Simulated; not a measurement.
Relaxation of a periodic cell of 21 atoms, Ta8C5S8 (host Ta2CS2, host structure P-3m1, interstitial C), to a largest force component of 0.08 eV/Å in at most 25 steps.

Level of theory: DFT PBE, scalar-relativistic, plane waves, PAW. Settings: accuracy low, cutoff 420 eV, k mesh 2x2x1, fermi-dirac smearing 0.05 eV, spin collinear.

```xyz
21
Lattice="-3.2868 -5.6928 0.0000 4.9301 -2.8464 0.0000 0.0000 0.0000 8.8237" Properties=species:S:1:pos:R:3:forces:R:3
Ta 1.643 -4.744 7.640 0.34 0.16 0.82
Ta 0.000 -3.795 1.184 -0.01 -0.09 -0.26
C 0.000 -5.693 0.000 -0.12 0.07 0.23
S 0.000 -3.795 6.036 -0.55 -0.28 -1.30
S 1.643 -4.744 2.787 0.03 -0.02 0.08
Ta 0.000 -1.898 7.640 -0.13 0.12 0.40
Ta 3.287 -3.795 1.184 0.05 -0.02 0.05
C -1.643 -2.846 0.000 -0.17 0.06 -0.09
S 3.287 -3.795 6.036 -0.09 0.04 -0.25
S 0.000 -1.898 2.787 -0.12 0.06 0.06
Ta 3.287 -1.898 7.640 -0.06 -0.35 0.83
Ta 1.643 -0.949 1.184 0.08 0.01 -0.30
C 1.643 -2.846 0.000 -0.02 0.04 -0.10
S 1.643 -0.949 6.036 0.04 0.54 -1.22
S 3.287 -1.898 2.787 0.04 -0.01 0.08
Ta -1.643 -4.744 7.640 0.58 -0.37 2.05
Ta 1.643 -6.642 1.184 -0.26 0.16 -0.09
C 0.000 0.000 0.000 -0.12 0.09 -0.07
S 1.643 -6.642 6.036 0.55 -0.24 -1.68
S -1.643 -4.744 2.787 -0.09 0.07 -0.31
C -1.671 -4.687 4.975 0.02 -0.05 1.07
```

Where does it end, and by what steps?

The run converged. The threshold is loose, so the end isn't yet a minimum. Limits of this set-up: coarse k mesh, low accuracy level. After 8 steps the energy has fallen by 1.592 eV; C21 moved furthest, 0.73 Å.

| step | energy less start (eV) | largest force component (eV/Å) | accepted |
| --- | --- | --- | --- |
| 0 | 0.0000 | 2.048 | yes |
| 1 | -0.3620 | 1.498 | yes |
| 2 | -0.7792 | 1.528 | yes |
| 3 | -1.1205 | 1.316 | yes |
| 4 | -1.4307 | 0.828 | yes |
| 5 | -1.5495 | 1.171 | yes |
| 6 | -1.5608 | 0.842 | yes |
| 7 | -1.5892 | 0.117 | yes |
| 8 | -1.5915 | 0.065 | yes |

```xyz
21
Lattice="-3.2868 -5.6928 0.0000 4.9301 -2.8464 0.0000 0.0000 0.0000 8.8237" Properties=species:S:1:pos:R:3
Ta 1.671 -4.784 7.654
Ta 0.004 -3.777 1.177
C -0.015 -5.683 0.025
S -0.068 -3.887 5.802
S 1.645 -4.727 2.778
Ta -0.049 -1.867 7.647
Ta 3.272 -3.785 1.146
C -1.636 -2.832 0.013
S 3.234 -3.763 6.004
S -0.020 -1.884 2.772
Ta 3.337 -1.899 7.655
Ta 1.631 -0.959 1.177
C 1.630 -2.837 -0.072
S 1.693 -0.840 5.803
S 3.275 -1.904 2.778
Ta -1.637 -4.746 7.794
Ta 1.600 -6.614 1.173
C -0.007 -0.010 0.014
S 1.764 -6.711 5.792
S -1.649 -4.739 2.732
C -1.626 -4.752 5.700
```

Whether the end is a true minimum wasn't checked by a vibrational analysis.

Run time: 24 s on 2 threads of AMD EPYC 9B45 (Zen 5) (shared host), peak memory 0.92 GiB.
